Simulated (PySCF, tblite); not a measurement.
# C₄H₁₁NSeSi₂: geometry, infrared bands and NMR shifts

What infrared bands and NMR shifts should C₄H₁₁NSeSi₂ (`C/N=C/[C@@H]1C[Si@H]1[Se][SiH3]`) show?

The runs use tblite 0.8.0 and PySCF 2.14.0, with density-fitted response routines of our own; the level of theory stands in each step. All values are computed, except where a source is named. Atoms are numbered from 0 throughout.

## (1) The molecule as given

19 atoms, charge 0, multiplicity 1; geometry from: force field or distance geometry start.

Bonds of the start (Å): C0–N1 1.45, N1–C2 1.30, C2–C3 1.50, C3–C4 1.49, C4–Si5 1.90, Si5–Se6 2.28, Se6–Si7 2.28, Si5–C3 1.89, C0–H8 1.11, C0–H9 1.10, C0–H10 1.11, C2–H11 1.08, C3–H12 1.13, C4–H13 1.10, C4–H14 1.11, Si5–H15 1.46, Si7–H16 1.47, Si7–H17 1.47, Si7–H18 1.47.

## (2) Geometry optimisation with GFN2-xTB

What the job is given:

```
{"job": {"kind": "relax", "xc": "GFN2-xTB", "basis": "xTB"}, "charge": 0, "multiplicity": 1}
C      2.505300     1.574200    -0.930600
N      1.371700     0.878700    -0.363900
C      1.379500    -0.409300    -0.222600
C      0.187000    -1.074300     0.386400
C     -0.053700    -2.473900    -0.053600
Si    -1.294300    -1.231900    -0.782200
Se    -3.194200    -0.916000     0.428700
Si    -2.721600     1.309700     0.635500
H      3.416300     1.395700    -0.323200
H      2.661500     1.234800    -1.969200
H      2.275700     2.662900    -0.940400
H      2.226000    -0.999600    -0.534300
H     -0.053000    -0.871200     1.469700
H     -0.483800    -3.139600     0.709500
H      0.655700    -2.869200    -0.809700
H     -1.005400    -0.415100    -1.957800
H     -3.802900     1.968900     1.387500
H     -2.625700     1.900700    -0.706800
H     -1.453900     1.483700     1.349700
```

The run is started by

```bash
$ OMP_NUM_THREADS=1 python probes_run.py task.json out
```

The driver reads the jobs from task.json and runs them one after another.

The log of the run:

```text
step      E/eV     max force
  0    -644.57790    2.715
  1    -644.70772    1.995
  2    -644.77607    0.665
  3    -644.82497    0.496
  4    -644.85186    0.377
  5    -644.86747    0.314
  6    -644.88203    0.300
  7    -644.89443    0.277
  8    -644.90457    0.280
  9    -644.91274    0.226
 10    -644.92103    0.233
 11    -644.93013    0.238
 12    -644.94052    0.235
 13    -644.95161    0.226
 14    -644.96130    0.206
 15    -644.96873    0.245
 16    -644.97553    0.219
 17    -644.98263    0.223
 18    -644.99022    0.201
 19    -644.99892    0.236
 20    -645.00844    0.246
 21    -645.01816    0.243
 22    -645.02825    0.261
 23    -645.03874    0.311
 24    -645.04976    0.294
 25    -645.06252    0.253
 26    -645.07672    0.450
 27    -645.08633    0.378
 28    -645.09908    0.535
 29    -645.10908    0.272
 30    -645.11729    0.198
 31    -645.12247    0.212
 32    -645.13058    0.211
 33    -645.13883    0.257
 34    -645.14768    0.243
 35    -645.15427    0.435
 36    -645.15947    0.217
 37    -645.16335    0.154
 38    -645.16677    0.104
 39    -645.16953    0.118
 40    -645.17347    0.121
 41    -645.17654    0.118
 42    -645.17912    0.116
 43    -645.18123    0.134
 44    -645.18322    0.106
 45    -645.18497    0.109
 46    -645.18659    0.100
 47    -645.18821    0.105
 48    -645.19001    0.101
 49    -645.19184    0.099
 50    -645.19331    0.072
 51    -645.19427    0.087
 52    -645.19498    0.078
 53    -645.19578    0.071
 54    -645.19679    0.084
 55    -645.19788    0.085
 56    -645.19884    0.089
 57    -645.19962    0.069
 58    -645.20030    0.073
 59    -645.20089    0.054
 60    -645.20135    0.067
 61    -645.20170    0.042
 62    -645.20208    0.069
 63    -645.20259    0.085
 64    -645.20320    0.080
 65    -645.20376    0.101
 66    -645.20419    0.062
 67    -645.20460    0.060
 68    -645.20513    0.067
 69    -645.20580    0.096
 70    -645.20640    0.086
 71    -645.20686    0.062
 72    -645.20727    0.058
 73    -645.20779    0.077
 74    -645.20844    0.092
 75    -645.20909    0.075
 76    -645.20964    0.055
 77    -645.21018    0.059
 78    -645.21074    0.074
 79    -645.21123    0.057
 80    -645.21157    0.041
 81    -645.21181    0.040
 82    -645.21207    0.050
 83    -645.21240    0.054
 84    -645.21274    0.045
 85    -645.21301    0.043
 86    -645.21320    0.051
 87    -645.21340    0.049
 88    -645.21362    0.044
 89    -645.21388    0.033
 90    -645.21415    0.047
 91    -645.21441    0.051
 92    -645.21470    0.043
 93    -645.21500    0.057
 94    -645.21532    0.046
 95    -645.21576    0.049
 96    -645.21630    0.052
 97    -645.21680    0.047
 98    -645.21709    0.038
 99    -645.21729    0.031
100    -645.21752    0.042
101    -645.21776    0.038
102    -645.21798    0.042
103    -645.21815    0.032
104    -645.21831    0.031
105    -645.21848    0.032
106    -645.21865    0.028
107    -645.21881    0.036
108    -645.21898    0.033
109    -645.21918    0.030
110    -645.21945    0.040
111    -645.21978    0.050
112    -645.22013    0.049
113    -645.22042    0.040
114    -645.22062    0.024
115    -645.22075    0.032
116    -645.22086    0.036
117    -645.22101    0.033
118    -645.22122    0.028
119    -645.22146    0.028
120    -645.22168    0.033
121    -645.22187    0.037
122    -645.22203    0.027
123    -645.22215    0.018
124    -645.22224    0.020
125    -645.22230    0.018
126    -645.22236    0.019
127    -645.22245    0.020
128    -645.22256    0.019
129    -645.22267    0.024
130    -645.22274    0.019
131    -645.22279    0.016
132    -645.22284    0.017
133    -645.22289    0.021
134    -645.22294    0.025
135    -645.22299    0.020
136    -645.22304    0.014
137    -645.22309    0.017
138    -645.22313    0.020
139    -645.22315    0.016
140    -645.22316    0.012
141    -645.22318    0.008
```

The steps of the relaxation: (not every step is listed)

```
step  energy from step 0 (eV)  largest force (eV/Å)
   0                   0.0000                2.7154
   1                  -0.1298                1.9951
   2                  -0.1982                0.6654
   3                  -0.2471                0.4965
   4                  -0.2740                0.3771
   5                  -0.2896                0.3145
   6                  -0.3041                0.3000
   7                  -0.3165                0.2773
   8                  -0.3267                0.2802
  20                  -0.4305                0.2461
  32                  -0.5527                0.2111
  44                  -0.6053                0.1059
  56                  -0.6209                0.0891
  68                  -0.6272                0.0668
  80                  -0.6337                0.0412
  92                  -0.6368                0.0431
 104                  -0.6404                0.0313
 116                  -0.6430                0.0363
 128                  -0.6447                0.0194
 136                  -0.6451                0.0143
 137                  -0.6452                0.0165
 138                  -0.6452                0.0200
 139                  -0.6453                0.0161
 140                  -0.6453                0.0121
 141                  -0.6453                0.0075
```

Distances of close pairs at the start and the end, largest changes first:

```
  bond  before (Å)  after (Å)  change (Å)
 C2–C3       1.495      1.446      -0.049
 C3–C4       1.487      1.535      +0.048
C3–H12       1.128      1.083      -0.045
 N1–C2       1.296      1.262      -0.034
C4–H14       1.110      1.081      -0.028
C2–H11       1.078      1.105      +0.026
C4–Si5       1.901      1.875      -0.026
C3–Si5       1.893      1.915      +0.022
```

The next job starts from the end point, and lists it.

## (3) Infrared spectrum with GFN2-xTB

What the job is given:

```
{"job": {"kind": "ir", "xc": "GFN2-xTB", "basis": "xTB"}, "charge": 0, "multiplicity": 1}
C      2.988140     1.404820    -0.823346
N      1.898851     0.838265    -0.093554
C      1.381324    -0.250096    -0.468388
C      0.248928    -0.833681     0.215383
C     -0.052643    -2.326079     0.020719
Si    -1.321875    -1.223161    -0.808371
Se    -3.319663    -0.871467     0.207269
Si    -3.148052     1.342105     0.814187
H      3.823665     1.553678    -0.137598
H      3.318678     0.786088    -1.670782
H      2.683451     2.385929    -1.192543
H      1.737000    -0.800577    -1.357433
H      0.106213    -0.440520     1.214844
H     -0.299869    -2.871122     0.920889
H      0.662917    -2.859701    -0.589519
H     -1.315979    -1.022319    -2.246791
H     -4.320984     1.547511     1.650885
H     -3.189913     2.133631    -0.410426
H     -1.889992     1.515946     1.526915
```

The log of the run:

```text
mode    cm-1     km/mol
  1      17.3      3.33
  2      36.7      1.39
  3      39.5      1.57
  4      80.7      1.50
  5     103.9      1.81
  6     114.7      0.29
  7     139.4      4.23
  8     200.6     15.12
  9     206.0      6.30
 10     285.2      7.27
 11     341.4     44.86
 12     374.5     20.28
 13     417.1      5.52
 14     431.6     35.59
 15     484.7      7.54
 16     513.1     29.91
 17     530.5     20.68
 18     578.7    265.89
 19     660.7     34.18
 20     732.1    183.36
 21     740.2    223.65
 22     749.8    428.81
 23     760.0     42.73
 24     761.5    194.57
 25     913.0     27.19
 26     921.0      5.64
 27     944.3     43.15
 28    1039.6     24.18
 29    1044.8     18.10
 30    1084.3      2.76
 31    1090.7     19.50
 32    1132.1     25.76
 33    1194.8     37.73
 34    1261.6     31.28
 35    1373.6     83.52
 36    1394.8     21.49
 37    1422.6      3.77
 38    1465.0      1.42
 39    1480.6      8.74
 40    1714.9    201.95
 41    2298.8    170.49
 42    2319.9    124.85
 43    2329.0    304.14
 44    2333.9    224.10
 45    2769.9    120.67
 46    2864.2    115.11
 47    2971.3     26.40
 48    2991.5     51.96
 49    3037.5     19.78
 50    3057.0      6.64
 51    3073.8     27.24
```

Which atoms move in the most intense modes:

```
cm⁻¹  km/mol                        atoms
 579   265.9                     H15 91 %
 732   183.4  H14 35 %, H13 31 %, C4 16 %
 740   223.7           H16 50 %, H18 40 %
 750   428.8           H16 45 %, H17 38 %
 762   194.6           H17 52 %, H18 41 %
1715   201.9             C2 53 %, N1 43 %
2329   304.1                     H15 93 %
2334   224.1                     H16 90 %
```

## (4) Shielding tensors: PBE0/pcSseg-1

Same as in step 3 but for these lines:

```diff
@@ -1,2 +1,2 @@
-{"job": {"kind": "ir", "xc": "GFN2-xTB", "basis": "xTB"}, "charge": 0, "multiplicity": 1}
+{"job": {"kind": "nmr", "xc": "PBE0", "basis": "pcSseg-1"}, "charge": 0, "multiplicity": 1}
 C      2.988140     1.404820    -0.823346
```

With the program's defaults for keys left out, this is: GIAO PBE0/pcSseg-1 NMR shielding, non-relativistic, gas phase.

The log of the run:

```text
coarse grid: 73192 points
cycle   1  E = -3193.1653291270  dE = -1.401e-01  |g| = 7.892e-01  |ddm| = 4.134e+00
cycle   2  E = -3193.0987598309  dE =  6.657e-02  |g| = 7.758e-01  |ddm| = 1.398e+00
cycle   3  E = -3193.2174867766  dE = -1.187e-01  |g| = 2.887e-01  |ddm| = 1.121e+00
cycle   4  E = -3193.2356732892  dE = -1.819e-02  |g| = 7.309e-02  |ddm| = 2.771e-01
cycle   5  E = -3193.2366340688  dE = -9.608e-04  |g| = 3.009e-02  |ddm| = 9.191e-02
cycle   6  E = -3193.2368692573  dE = -2.352e-04  |g| = 4.343e-03  |ddm| = 3.486e-02
cycle   7  E = -3193.2368740878  dE = -4.831e-06  |g| = 1.657e-03  |ddm| = 6.424e-03
final grid: 151848 points
cycle   8  E = -3193.2368332054  dE =  1.273e-07  |g| = 1.924e-03  |ddm| = 4.238e-03
cycle   9  E = -3193.2368327667  dE =  4.388e-07  |g| = 2.363e-03  |ddm| = 4.334e-03
cycle  10  E = -3193.2368340020  dE = -1.235e-06  |g| = 1.899e-04  |ddm| = 2.535e-03
cycle  11  E = -3193.2368340122  dE = -1.020e-08  |g| = 2.763e-05  |ddm| = 2.356e-04
cycle  12  E = -3193.2368340124  dE = -1.610e-10  |g| = 1.317e-05  |ddm| = 3.558e-05
converged SCF energy = -3193.2368340124

GIAO shielding tensors (ppm)
atom      isotropic    diamagn.    paramagn.     s11        s22        s33       span
  0 C      135.419     245.770    -110.351    107.838    119.226    179.192     71.354
  1 N      -88.686     328.990    -417.675   -429.085    -88.723    251.752    680.837
  2 C       19.655     255.056    -235.401    -79.570     50.316     88.220    167.791
  3 C      157.814     255.278     -97.464    114.759    151.761    206.924     92.165
  4 C      174.416     257.252     -82.835    155.019    175.372    192.858     37.839
  5 Si     445.793     882.077    -436.285    326.146    346.442    664.791    338.645
  6 Se    2385.193    3003.482    -618.288   2205.003   2287.388   2663.189    458.186
  7 Si     406.070     880.149    -474.079    369.968    398.589    449.653     79.685
  8 H       27.755      27.501       0.254     24.548     26.213     32.505      7.957
  9 H       28.764      28.590       0.174     26.646     27.200     32.444      5.798
 10 H       27.900      29.039      -1.139     24.683     26.642     32.374      7.691
 11 H       24.628      33.311      -8.683     22.382     23.908     27.596      5.214
 12 H       29.103      35.295      -6.192     24.827     27.989     34.491      9.664
 13 H       30.122      30.995      -0.873     25.277     27.141     37.948     12.670
 14 H       30.529      31.647      -1.118     25.386     26.555     39.645     14.259
 15 H       27.749      30.588      -2.839     20.991     25.553     36.703     15.711
 16 H       27.001      28.570      -1.569     22.376     24.418     34.210     11.833
 17 H       26.881      29.655      -2.774     22.645     24.558     33.439     10.794
 18 H       26.829      30.994      -4.165     21.772     26.341     32.373     10.601
```

Run time: 1.9 min. Hardware: 1 thread of Arm Neoverse N1, shared host; peak memory 1 GiB.

Shifts follow as δ = σ(reference) − σ, with reference shieldings (ppm) from runs at the same level and on the same kind of geometry: ¹H TMS 31.72, ¹³C TMS 186.9, ²⁹Si TMS 349.2, ¹⁵N NH3 267.7, ⁷⁷Se Me2Se 1758. The references are single molecules in the gas phase, so shifts against H2O, NH3, PH3, H3PO4 or CFCl3 are not on the usual liquid scales and can be off by tens of ppm. Atoms listed in one row are averaged.

```
        atoms                                                    environment  σ (ppm)  δ (ppm)
           C2                                                     C=N carbon     19.7    167.3
           C0                                      methyl carbon bonded to N    135.4     51.5
           C3                                     three-membered-ring carbon    157.8     29.1
           C4                                     three-membered-ring carbon    174.4     12.5
          H11                                       hydrogen on a C=N carbon    24.63     7.09
H16, H17, H18                             hydrogen on a silicon bonded to Se    26.90     4.81
          H15  hydrogen on a silicon bonded to 2 C, Se, in a 3-membered ring    27.75     3.97
  H8, H9, H10                        hydrogen on a methyl carbon bonded to N    28.14     3.58
          H12                       hydrogen on a three-membered-ring carbon    29.10     2.61
          H13                       hydrogen on a three-membered-ring carbon    30.12     1.60
          H14                       hydrogen on a three-membered-ring carbon    30.53     1.19
           N1                                                 imine nitrogen    -88.7    356.4
          Si7                                      silicon bonded to Se, 3 H    406.1    -56.9
          Si5             silicon bonded to 2 C, Se, H, in a 3-membered ring    445.8    -96.6
          Se6                                        selenium bonded to 2 Si     2385     -627
```

Charges from the same density, by scheme (e):

```
atoms  Mulliken    IAO  Hirshfeld  ESP fit
   C0     -0.10  -0.30      -0.08    -0.13
   N1     -0.43  -0.29      -0.17    -0.54
   C2      0.15   0.03       0.03     0.44
   C3     -0.44  -0.35      -0.11    -0.29
   C4     -0.38  -0.51      -0.16    -0.37
  Si5      0.65   0.63       0.28     0.29
  Se6     -0.59  -0.31      -0.13    -0.27
  Si7      0.52   0.51       0.29     0.30
```

Mayer bond orders: C0–N1 1.00, N1–C2 1.88, C2–C3 1.05, C3–C4 0.86, C4–Si5 0.96, Si5–Se6 1.01, Se6–Si7 0.90, Si5–C3 0.85.

Ring of atoms C3, C4, Si5: NICS(0) -25.9, NICS(1) -7.5, NICS(1)zz -15.6 ppm (means of both faces).

In rings of three or four atoms NICS is ruled by the nearby σ bonds, so it says little on aromaticity.

Orbitals, density, ELF and potential are computed afterwards from the orbital file.

Frontier orbitals at PBE0/pcSseg-1, with the share of their density that lies nearest to each atom:

```
orbital  energy (eV)                       lies on
   HOMO        -6.59    N1 21 %; C3 20 %; Si5 20 %
   LUMO        -0.66  Si5 21 %; Se6 15 %; Si7 14 %
```

ELF in a plane through or near 6 of the atoms.

Values, 10 rows by 14 columns:
```
0.00 0.00 0.00 0.00 0.00 0.00 0.00 0.00 0.00 0.00 0.00 0.00 0.00 0.00
0.00 0.00 0.00 0.00 0.00 0.00 0.00 0.00 0.00 0.00 0.00 0.00 0.00 0.00
0.00 0.00 0.00 0.02 0.26 0.00 0.00 0.00 0.03 0.10 0.10 0.40 0.11 0.00
0.00 0.00 0.12 0.82 0.58 0.32 0.51 0.00 0.75 0.88 0.12 1.00 0.99 0.00
0.00 0.00 0.04 0.60 0.57 0.43 0.39 0.03 0.02 0.46 0.19 0.53 0.16 0.00
0.00 0.00 0.01 0.07 0.04 0.59 0.84 0.68 0.20 0.53 0.65 0.36 0.01 0.00
0.00 0.00 0.00 0.00 0.06 0.33 0.46 0.79 0.16 0.62 0.79 0.75 0.06 0.00
0.00 0.00 0.00 0.00 0.00 0.06 0.95 0.35 0.44 0.04 0.36 0.18 0.00 0.00
0.00 0.00 0.00 0.00 0.00 0.06 0.84 0.13 0.07 0.00 0.00 0.00 0.00 0.00
0.00 0.00 0.00 0.00 0.00 0.00 0.00 0.00 0.00 0.00 0.00 0.00 0.00 0.00
```
The map spans 14.3 Å across and 11.0 Å up, centred on the molecule. Atoms in the plane (x, y in Å): N1 (-1.9, 0.8), C2 (-1.4, -0.3), C3 (-0.1, -0.8), C4 (0.2, -2.3), Si7 (3.2, 1.5), H16 (4.6, 1.8).

On the surface of density 0.002 e/bohr³ the electrostatic potential runs from -1.69 V near N1 to 1.22 V near H16.

## (5) Outcome

```
                                                              quantity                                         value
                             strongest single infrared mode (GFN2-xTB)                          750 cm⁻¹, 429 km/mol
                                          zero-point energy (GFN2-xTB)                                 84.1 kcal/mol
                                ¹³C shifts against TMS (PBE0/pcSseg-1)                   167.3, 51.5, 29.1, 12.5 ppm
¹H shifts against TMS (PBE0/pcSseg-1, means over atoms taken as alike)  7.09, 4.81, 3.97, 3.58, 2.61, 1.60, 1.19 ppm
                                ¹⁵N shifts against NH3 (PBE0/pcSseg-1)                                     356.4 ppm
                               ²⁹Si shifts against TMS (PBE0/pcSseg-1)                              -56.9, -96.6 ppm
                             ⁷⁷Se shifts against Me2Se (PBE0/pcSseg-1)                                      -627 ppm
                                 surface potential, least and greatest                            -1.69 V and 1.22 V
```

**Reading.** Over 141 steps the energy fell by 0.645 eV; of the close pairs, C2–C3 changed most, 1.495 to 1.446 Å. No mode is imaginary among the 51: a minimum at this level. The strongest single mode, at 750 cm⁻¹, moves mainly H16 and H17. GFN2-xTB is a fitted tight-binding method: band positions and strengths are rough. Its intensities can rank the bands wrongly. At PBE0/pcSseg-1: The widest tensor belongs to N1: span 681 ppm, with a paramagnetic part of -418 ppm. At PBE0/pcSseg-1, counted by nearest atom on the grid, the HOMO lies on N1 21 %; C3 20 %, the LUMO on Si5 21 %; Se6 15 %. Spin-orbit coupling is left out, which matters for shieldings and couplings at and beside the heavy atoms.
